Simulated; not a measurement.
# HfO2: properties of a relaxed candidate

This session takes a relaxed cell of HfO2 and sets out to see whether it has a gap, which orbitals make up the states near it and how charge is shared, tighten the relaxation and test it by its phonons.

Program: an electronic-structure code. Level of theory: DFT PBE, scalar-relativistic, plane waves, PAW. These are calculated values, not measurements.

2 further runs of the same task are left out: 1 that didn't finish, 1 set aside as unsound or not needed.

## Step 1: Starting point

The structure is tetragonal, space group I4_1/amd (No. 141). Conventional cell: a = 4.019 Å, b = 4.019 Å, c = 10.645 Å, α = 90.00°, β = 90.00°, γ = 90.00°. Hf (site symmetry -4m2) has 6 O at 2.07 to 2.15 Å as nearest neighbours. O (site symmetry 2mm) is surrounded by 3 Hf at 2.07 to 2.15 Å.

As a file:

```cif
data_structure
_symmetry_space_group_name_H-M 'P 1'
_symmetry_Int_Tables_number 1
_cell_length_a 6.0337
_cell_length_b 6.0337
_cell_length_c 6.0337
_cell_angle_alpha 141.097
_cell_angle_beta 141.097
_cell_angle_gamma 56.192
_cell_volume 85.96
loop_
_atom_site_label
_atom_site_type_symbol
_atom_site_fract_x
_atom_site_fract_y
_atom_site_fract_z
_atom_site_occupancy
Hf1 Hf 0.00000 0.00000 0.00000 1
Hf2 Hf 0.75000 0.25000 0.50000 1
O1 O 0.79829 0.79829 0.00000 1
O2 O 0.95171 0.45171 0.50000 1
O3 O 0.54829 0.04829 0.50000 1
O4 O 0.20171 0.20171 0.00000 1
```

The cell was relaxed beforehand at this level, from a generated guess; it is a trial structure. At a tolerance of 0.02 Å it has space group I4_1/amd (No. 141); it has 14.33 Å³/atom, an uncorrected energy of -3.46 eV/atom over the elements.

## Step 2: Static run: bands, density of states and charges

The input, input.yaml:

```yaml
crystal:
  lattice:
    - [-2.0092942, 2.0092942, 5.3227094]
    - [2.0092942, -2.0092942, 5.3227094]
    - [2.0092942, 2.0092942, -5.3227094]
  atoms:
    - { symbol: Hf, position: [0.0, 0.0, 0.0] }
    - { symbol: Hf, position: [0.75, 0.25, 0.5] }
    - { symbol: O, position: [0.79829, 0.79829, 0.0] }
    - { symbol: O, position: [0.95171, 0.45171, 0.5] }
    - { symbol: O, position: [0.54829, 0.04829, 0.5] }
    - { symbol: O, position: [0.20171, 0.20171, 0.0] }
basis:
  ecutwfc: 420
kpoints:
  mp_grid: { grid: [8, 8, 8] }
  band_path:
    path:
      - [[0.0, 0.0, 0.0], [0.0, 0.0, 0.5], [0.25, 0.25, 0.25], [0.0, 0.5, 0.0], [0.0, 0.0, 0.0], [0.5, 0.5, -0.5], [0.28562555, 0.71437445, -0.28562555]]
      - [[-0.28562555, 0.28562555, 0.28562555], [0.0, 0.0, 0.0]]
      - [[0.0, 0.0, 0.5], [-0.0712511, 0.0712511, 0.5]]
      - [[0.5, 0.5, -0.0712511], [0.5, 0.5, -0.5]]
    npoints: 14
hamiltonian:
  xc: pbe
scf:
  occupations: { method: gaussian, width: 0.02 }
  n_extra_bands: 15
output:
  forces: true
  stress: true
  eigenvalues: true
  populations: true
  dos: { projected: true, de: 0.02, nscf_kmesh: { grid: [12, 12, 12] } }
  bader: true
  write_density: true
  write_potential: true
  elf: true
  volumetric_format: npy
```

Run with:

```console
dft run input.yaml --threads 4 --pin off --max-ram 8192MiB --backend cpu --events-out ev --progress --plain --runs-dir out
```

Standard output:

```text
Warning: RAYON_NUM_THREADS=4 ignored (pool sized by the plan → 4); use --threads N
scf.n_extra_bands = 15 over 38 filled bands (N_el = 76.0): the run solves 53 bands
Engine: dft, aarch64-unknown-linux-gnu
Pseudopotentials: kind: paw
Pseudopotential: Hf, paw, valence charge 26, recommended cutoff 420 eV (normal), Hf.paw
Pseudopotential: O, paw, valence charge 6, recommended cutoff 420 eV (normal), O.paw
Functional definition: PBE
  parameter kappa = 0.804
  parameter beta = 0.06672455060314922
  exchange = pbe_x(kappa = kappa, mu = beta*pi^2/3)
  correlation = pbe_c(beta = beta)
Crystal: 6 atoms, lattice volume = 85.957 Å³
Basis set: ecut = 420 eV, 1661 PW (Γ), exchange–correlation on 90×90×90 points (8 copies of the dense FFT grid, shifted against one another)
Bands: 53, of which v1, the nominal top of the filled ones, is band 38 counted from 1 (37 counted from 0)
Symmetry: 16 space group operations
Space group: I41/amd (ITA 141), of the structure as read, at distance tolerance 4.4e-5 Å
k-points: 59 of 512
Non-local potential: Hf, projectors of the file, l = 0: 3, l = 1: 2, l = 2: 2, l = 3: 3
Non-local potential: O, projectors of the file, l = 0: 2, l = 1: 2, l = 2: 1
PAW form: soft (Blöchl's): semilocal exchange-correlation on the pseudo side does not see the compensation charge
PAW one-centre angular grid: Hf, 590 points (default); XC on 64 Gauss nodes
PAW one-centre angular grid: O, 110 points (default); XC on 64 Gauss nodes
Initial density: superposition of atomic densities (neutral atoms: chi_scale 0, normalization atom), corrected by the library's trained network
Initial wavefunctions: pseudopotential atomic-orbital guess
Functional: x = pbe(κ = 0.804, μ = 0.2195149727645171), c = pbe(β = 0.06672455060314922)
SCF iter   1: F=—  HF=-33723.383176 eV  |F-HF|=—  |Δ(HF+E_count)|=         —  Δρ=2.25e-3  dr2=2.56e-3  ethr=1.77e-3  ⟨swp⟩=6.0  Hψ=10255  notcnv=0  defer=182
preconditioner: auto → Resta (q_TF=auto, 2.673 Å⁻¹)  ε∞=3.8  [insulator: Δε(μ)=4.450 eV  Ē_g=20.150 eV  σ=0.020 eV  W_gap=1.00  n_scr=32 (ndim 8)  ℏωp=34.0 eV  f_vac=0.205  D(μ)=0.00/eV (n_scr^D=0)  ε∞_Penn≈3.8]
SCF iter   2: F=—  HF=-33723.384840 eV  |F-HF|=—  |Δ(HF+E_count)|=   1.66e-3  Δρ=1.20e-3  dr2=5.45e-4  ethr=3.37e-6  ⟨swp⟩=2.2  Hψ=5885  notcnv=0  defer=450
SCF iter   3: F=—  HF=-33723.385424 eV  |F-HF|=—  |Δ(HF+E_count)|=   5.83e-4  Δρ=5.54e-4  dr2=1.49e-4  ethr=7.17e-7  ⟨swp⟩=2.0  Hψ=3739  notcnv=0  defer=450
SCF iter   4: F=—  HF=-33723.385680 eV  |F-HF|=—  |Δ(HF+E_count)|=   2.56e-4  Δρ=6.86e-5  dr2=2.87e-6  ethr=1.96e-7  ⟨swp⟩=2.0  Hψ=4837  notcnv=0  defer=450
SCF iter   5: F=—  HF=-33723.385632 eV  |F-HF|=—  |Δ(HF+E_count)|=   4.75e-5  Δρ=5.17e-5  dr2=1.28e-6  ethr=3.78e-9  ⟨swp⟩=2.0  Hψ=4852  notcnv=0  defer=450
SCF iter   6: F=-33723.385634 eV  HF=-33723.385634 eV  |F-HF|=1.02e-7  |Δ(HF+E_count)|=   1.87e-6  Δρ=1.09e-5  dr2=8.90e-8  ethr=1.32e-10  ⟨swp⟩=11.8  Hψ=22266  notcnv=0
SCF 1 converged in 6 iterations: F = -33723.385634 eV  dr2 = 8.90e-8
NSCF: frozen V_eff on 130 k-points
NSCF: frozen V_eff on 163 k-points
SCF converged after 6 iterations
Free energy (F): -33723.385634 eV
Harris-Foulkes:  -33723.385634 eV  (|F-HF|=1.02e-7)
Internal energy: -33723.385634 eV  (E = F + TS)
E sigma→0 (E₀):  -33723.385634 eV
Fermi energy:    11.871269 eV
--- Per-component energies (eV) ---
  E_band       = -297.222117
  E_kinetic    = 1540.351680
  E_local      = -14609.180348  (includes V_loc(G=0)·N_el)
  E_nonlocal   = -2293.719665
  E_hartree    = 6633.270250
  E_xc         = -893.984583
  E_vxc        = -907.200515  (∫ρ·V_xc dr)
  E_paw        = -14487.218776  (= ΣΔE_a)
  E_vpaw       = 2705.989002  (= ΣTr[D̂ρ^β])
  E_aug_tail   = 0.009863  (compensation charges beyond the density's cutoff)
  E_ewald      = -9612.914055
  E_smearing   = -0.000000  (= −TS)
  E_closure    = 0.000000  (closes the sum)
  Σ components = -33723.385634   (vs F -33723.385634, Δ=0.00e0)
--- Forces (eV/Å), atoms counted from 1 ---
  atom   1  Hf    -0.00000000     0.00000000     0.00000000
  atom   2  Hf     0.00000000     0.00000000     0.00000000
  atom   3  O     -0.00000000     0.00000000     0.00005142
  atom   4  O     -0.00000000     0.00000000    -0.00005142
  atom   5  O      0.00000000     0.00000000     0.00005142
  atom   6  O      0.00000000    -0.00000000    -0.00005142
  max |Σ_I F_I| component: 8.67e-19 eV/Å
--- Stress (GPa, compression-positive) ---
        0.019329       0.000000       0.000000
        0.000000       0.019329      -0.000000
        0.000000      -0.000000       0.033730
  P = ⅓ Tr σ = 0.0241 GPa (0.241 kbar)
--- Band table (eV; the first three rows and the last of 59) ---
  k-point 0: bands = ["-50.2490", "-50.2232", "-19.3216", "-19.0031", "-19.0031", "-18.9257", "-18.9257", "-18.8030", "-7.3570", "-6.5716", "-6.2907", "-6.2778", "-0.1162", "-0.1162", "-0.1088", "-0.1088", "-0.1012", "-0.0849", "-0.0849", "-0.0813", "-0.0796", "-0.0740", "-0.0694", "-0.0694", "-0.0564", "-0.0412", "6.0996", "6.6313", "6.6313", "7.0995", "7.7609", "8.2009", "8.2009", "8.9759", "9.2223", "9.2223", "9.3914", "9.3914", "14.0840", "15.0484", "15.3348", "16.6362", "16.6362", "16.7604", "16.7604", "18.3706", "18.6678", "19.2458", "20.3823", "20.6287", "21.9199", "23.9765", "24.1246"]
  k-point 1: bands = ["-50.2477", "-50.2239", "-19.3200", "-19.0411", "-19.0215", "-18.9514", "-18.9284", "-18.8003", "-7.2074", "-6.4661", "-6.2091", "-6.1925", "-0.1234", "-0.1095", "-0.1095", "-0.1076", "-0.1016", "-0.0941", "-0.0889", "-0.0824", "-0.0814", "-0.0704", "-0.0695", "-0.0646", "-0.0492", "-0.0253", "6.1295", "6.1537", "6.4133", "7.0891", "7.9307", "8.1246", "8.3817", "8.8415", "8.8872", "8.9112", "9.1119", "9.5076", "14.6365", "15.3733", "15.6442", "16.1826", "16.3063", "16.3894", "16.6225", "18.6662", "18.8154", "19.5882", "20.7244", "21.2381", "21.8343", "23.0411", "23.5742"]
  k-point 2: bands = ["-50.2442", "-50.2260", "-19.3167", "-19.1258", "-19.0639", "-19.0129", "-18.9270", "-18.8074", "-6.8212", "-6.2210", "-6.0054", "-5.9837", "-0.1342", "-0.1128", "-0.1110", "-0.1048", "-0.0964", "-0.0936", "-0.0908", "-0.0881", "-0.0811", "-0.0692", "-0.0665", "-0.0524", "-0.0398", "-0.0016", "5.5706", "6.0444", "6.2126", "7.1945", "7.4337", "7.8529", "7.8983", "7.9395", "8.4611", "8.8854", "9.3174", "9.5815", "15.2839", "15.5674", "15.7283", "15.9523", "15.9868", "17.0467", "17.1106", "18.9139", "19.3382", "19.3990", "20.6966", "21.9184", "22.5817", "22.7798", "23.8618"]
  k-point 58: bands = ["-50.2361", "-50.2361", "-19.0704", "-19.0704", "-19.0294", "-19.0294", "-18.8989", "-18.8989", "-6.8083", "-6.8083", "-6.4425", "-6.4425", "-0.1051", "-0.1051", "-0.1011", "-0.1011", "-0.0914", "-0.0914", "-0.0913", "-0.0913", "-0.0822", "-0.0822", "-0.0706", "-0.0706", "-0.0599", "-0.0599", "6.4618", "6.4618", "6.6180", "6.6180", "8.2315", "8.2315", "8.4777", "8.4777", "8.9356", "8.9356", "9.6585", "9.6585", "14.6538", "14.6538", "16.4103", "16.4103", "16.6998", "16.6998", "17.0145", "17.0145", "18.8394", "18.8394", "20.3571", "20.3571", "23.5754", "23.5754", "24.4819"]
--- Löwdin populations: 6 sites ---
  site symbol       q [e]
     0     Hf     24.5308
     1     Hf     24.5308
     2      O      6.6850
     3      O      6.6850
     4      O      6.6850
     5      O      6.6850
  spilling = 0.002611 (of n_electrons = 76.000000)
--- Bader charges: 6 sites ---
  site symbol  charge [e]  shift [e]
     0     Hf      2.6435     0.0060
     1     Hf      2.6435     0.0061
     2      O     -1.3218     0.0030
     3      O     -1.3218     0.0030
     4      O     -1.3218     0.0030
     5      O     -1.3218     0.0030
  estimated error of the sums over rays = 2.0e-4 e
```

Run time: 30 s. Hardware: 4 threads of Arm Neoverse V1, shared host; peak memory 0.72 GiB.

Site by site:

```
atom  Löwdin electrons  Bader charge (e)  Bader volume (Å³)
 Hf1             24.53             +2.64               10.8
 Hf2             24.53             +2.64               10.8
  O3              6.69             -1.32               16.1
  O4              6.69             -1.32               16.1
  O5              6.69             -1.32               16.1
  O6              6.69             -1.32               16.1
```

The Löwdin counts miss 0.20 of the 76 electrons, which the atomic orbitals do not span, so they are no charges.

From bands.tsv, the levels nearest the gap at the path's corners, in eV from the valence-band top:

```tsv
point	band 35	band 36	band 37	band 38	band 39	band 40	band 41	band 42
Γ	-0.44	-0.44	-0.27	-0.27	4.43	5.39	5.68	6.98
X	-1.39	-1.39	-0.08	-0.08	5.87	5.87	6.08	6.08
P	-1.07	-1.07	-0.24	-0.24	5.84	5.84	6.09	6.09
N	-1.42	-0.61	-0.54	-0.39	5.82	5.93	6.47	6.53
Γ	-0.44	-0.44	-0.27	-0.27	4.43	5.39	5.68	6.98
M	-0.72	-0.72	0.00	0.00	5.00	5.00	6.75	6.75
S	-0.98	-0.67	-0.57	-0.37	5.76	5.82	6.57	6.69
S0	-0.98	-0.67	-0.57	-0.37	5.76	5.82	6.57	6.69
Γ	-0.44	-0.44	-0.27	-0.27	4.43	5.39	5.68	6.98
X	-1.39	-1.39	-0.08	-0.08	5.87	5.87	6.08	6.08
R	-1.26	-1.26	-0.09	-0.09	5.79	5.79	6.14	6.14
G	-1.26	-1.26	-0.09	-0.09	5.79	5.79	6.14	6.14
M	-0.72	-0.72	0.00	0.00	5.00	5.00	6.75	6.75
```

Highest filled and lowest empty level along the path:

```
distance (1/Å)  highest filled (eV)  lowest empty (eV)
          0.00                -0.27               4.43
          0.32                -0.13               5.12
          0.63                -0.08               5.60
          0.95                -0.02               5.73
          1.15                -0.08               5.87
          1.23                -0.13               5.86
          1.32                -0.20               5.84
          1.40                -0.24               5.84
          1.62                -0.17               5.79
          1.85                -0.26               5.69
          2.07                -0.48               5.79
          2.30                -0.39               5.83
          2.54                -0.33               5.51
          2.78                -0.26               4.80
          3.02                -0.27               4.43
          3.19                -0.18               4.48
          3.36                -0.07               4.63
          3.52                -0.01               4.86
          3.70                -0.03               5.02
          3.90                -0.19               5.17
          4.09                -0.32               5.43
          4.28                -0.37               5.76
          4.47                -0.40               5.95
          4.73                -0.30               5.55
          4.98                -0.26               4.70
          5.17                -0.08               5.87
          5.22                -0.08               5.86
          5.26                -0.08               5.84
          5.31                -0.09               5.81
          5.40                -0.11               5.73
          5.67                -0.26               5.54
          5.94                -0.38               5.41
          6.21                -0.02               5.02
```

Counts of states by energy window (eV from the valence-band top), total and by projection:

```csv
from,to,total,Hf 5d,O 2p
-4,-3,5.07,1.21,3.59
-3,-2,4.81,1.01,3.62
-2,-1,5.91,0.68,4.98
-1,0,6.93,0.25,6.47
0,1,0.00,0.00,0.00
1,2,0.00,0.00,0.00
2,3,0.00,0.00,0.00
3,4,0.00,0.00,0.00
4,5,0.14,0.13,0.01
5,6,4.10,3.38,0.44
6,7,5.67,4.32,0.73
7,8,3.45,2.06,0.62
8,9,1.95,0.90,0.20
9,10,2.97,1.67,0.33
```

A further 53 or so states lie below the table's range.

Axes a, b and c in the maps are those of this run's conventional cell (a, b, c = 4.019, 4.019, 10.645 Å).

Density in a lattice plane of the grid's cell (edges 4.02 and 10.65 Å, at 0.000 of the third edge), which holds Hf and O.

Values in e/Å³, 12 rows by 6 columns:
```
 1.72  0.44  1.02  4.82  1.02  0.44
 4.86  1.01  0.39  1.43  0.40  1.01
 3.01  0.83  5.53 33.98  5.53  0.82
 0.06  0.06  0.35  1.43  0.35  0.06
 0.01  0.07  0.93  4.82  0.93  0.07
 0.01  0.05  0.61  2.89  0.61  0.05
 0.01  0.02  0.04  0.07  0.04  0.02
 0.06  0.04  0.02  0.01  0.01  0.04
 3.01  0.62  0.05  0.01  0.05  0.62
 4.86  0.93  0.07  0.01  0.07  0.93
 1.72  0.40  0.07  0.07  0.07  0.40
35.50  5.76  0.81  2.89  0.81  5.76
```
Columns run along the first of these edges and rows up along the second, over one cell in 6 and 12 even steps from the bottom left corner. Atoms in the plane (fractional): Hf at (0.00, 0.00), Hf at (0.50, 0.75), O at (0.00, 0.80), O at (0.50, 0.95), O at (0.50, 0.55), O at (0.00, 0.20).

ELF in the same plane.

Ten even steps from ' ' (0.00) to '@' (0.86):
```
@@%%::##%%--%%##::%%
::..  ++@@@@@@++  ..
@@@@++  ..::..  ++@@
::%%##::%%@@%%::##%%
@@@@--**@@%%@@**--@@
##++  --%%@@%%--  ++
      ....::....    
    --##@@@@@@##--  
    ==@@%%--%%@@==  
    ::##@@@@@@##::  
      --**##**--    
                    
                    
##**--          --**
@@@@##::      ::##@@
::%%@@==      ==@@%%
@@@@##--      --##@@
::::..          ..::
@@%%--  ++##++  --%%
%%@@**--@@@@@@--**@@
```
Columns run along the first of these edges and rows up along the second, over one cell in 10 and 20 even steps from the bottom left corner. Atoms in the plane (fractional): Hf at (0.00, 0.00), Hf at (0.50, 0.75), O at (0.00, 0.80), O at (0.50, 0.95), O at (0.50, 0.55), O at (0.00, 0.20).

Both are smooth fields of the valence electrons: close to the nuclei they are not physical.

Outside the cores ELF peaks at 0.84 in the shell around O, 0.6 Å from O.

## Step 3: Changing settings: mp_grid.shift [0.5, 0.5, 0.5], n_extra_bands 32, mixing.algorithm anderson, mixing.beta 0.2

The input, input.yaml:

```yaml
crystal:
  lattice:
    - [-2.0092942, 2.0092942, 5.3227094]
    - [2.0092942, -2.0092942, 5.3227094]
    - [2.0092942, 2.0092942, -5.3227094]
  atoms:
    - { symbol: Hf, position: [0.0, 0.0, 0.0] }
    - { symbol: Hf, position: [0.75, 0.25, 0.5] }
    - { symbol: O, position: [0.79829, 0.79829, 0.0] }
    - { symbol: O, position: [0.95171, 0.45171, 0.5] }
    - { symbol: O, position: [0.54829, 0.04829, 0.5] }
    - { symbol: O, position: [0.20171, 0.20171, 0.0] }
basis:
  ecutwfc: 420
kpoints:
  mp_grid: { grid: [8, 8, 8], shift: [0.5, 0.5, 0.5] }
hamiltonian:
  xc: pbe
scf:
  occupations: { method: gaussian, width: 0.02 }
  n_extra_bands: 32
  mixing: { algorithm: anderson, beta: 0.2 }
output:
  forces: true
  eigenvalues: true
  stress: true
```

Run with:

```console
dft run input.yaml --threads 4 --pin off --max-ram 8192MiB --backend cpu --events-out ev --progress --plain --runs-dir out
```

Standard output, shortened:

```text
Warning: RAYON_NUM_THREADS=4 ignored (pool sized by the plan → 4); use --threads N
[...]
scf.n_extra_bands = 32 over 38 filled bands (N_el = 76.0): the run solves 70 bands
[...]
[... 4 set-up lines as earlier in the session ...]
[...]
Crystal: 6 atoms, lattice volume = 85.957 Å³
[...]
  atom   3  O      0.00000000     0.00000000     0.00002271
  atom   4  O      0.00000000    -0.00000000    -0.00002271
  atom   5  O     -0.00000000     0.00000000     0.00002271
  atom   6  O      0.00000000    -0.00000000    -0.00002271
[...]
--- Stress (GPa, compression-positive) ---
        0.019685       0.000000       0.000000
        0.000000       0.019685      -0.000000
        0.000000       0.000000       0.033564
  P = ⅓ Tr σ = 0.0243 GPa (0.243 kbar)
--- Band table (eV; the first three rows and the last of 56) ---
[...]
```

It took 4.8 s on 4 threads of Arm Neoverse V1, shared host; peak memory 0.57 GiB.

| run | ending | energy change | pressure (GPa) | gap (eV) | force (eV/Å) | cycles | time |
| --- | --- | --- | --- | --- | --- | --- | --- |
| step 2 | converged | 0 | 0.0 | 4.43 | 0.00 | 6 | 30 s |
| variant | converged | 0.0 meV/atom | 0.0 | 4.44 | 0.00 | 7 | 4.8 s |

Changing the k-point mesh, band count and mixing hardly moves the energy: 0.0 meV/atom.

[end of part 1 of 3]
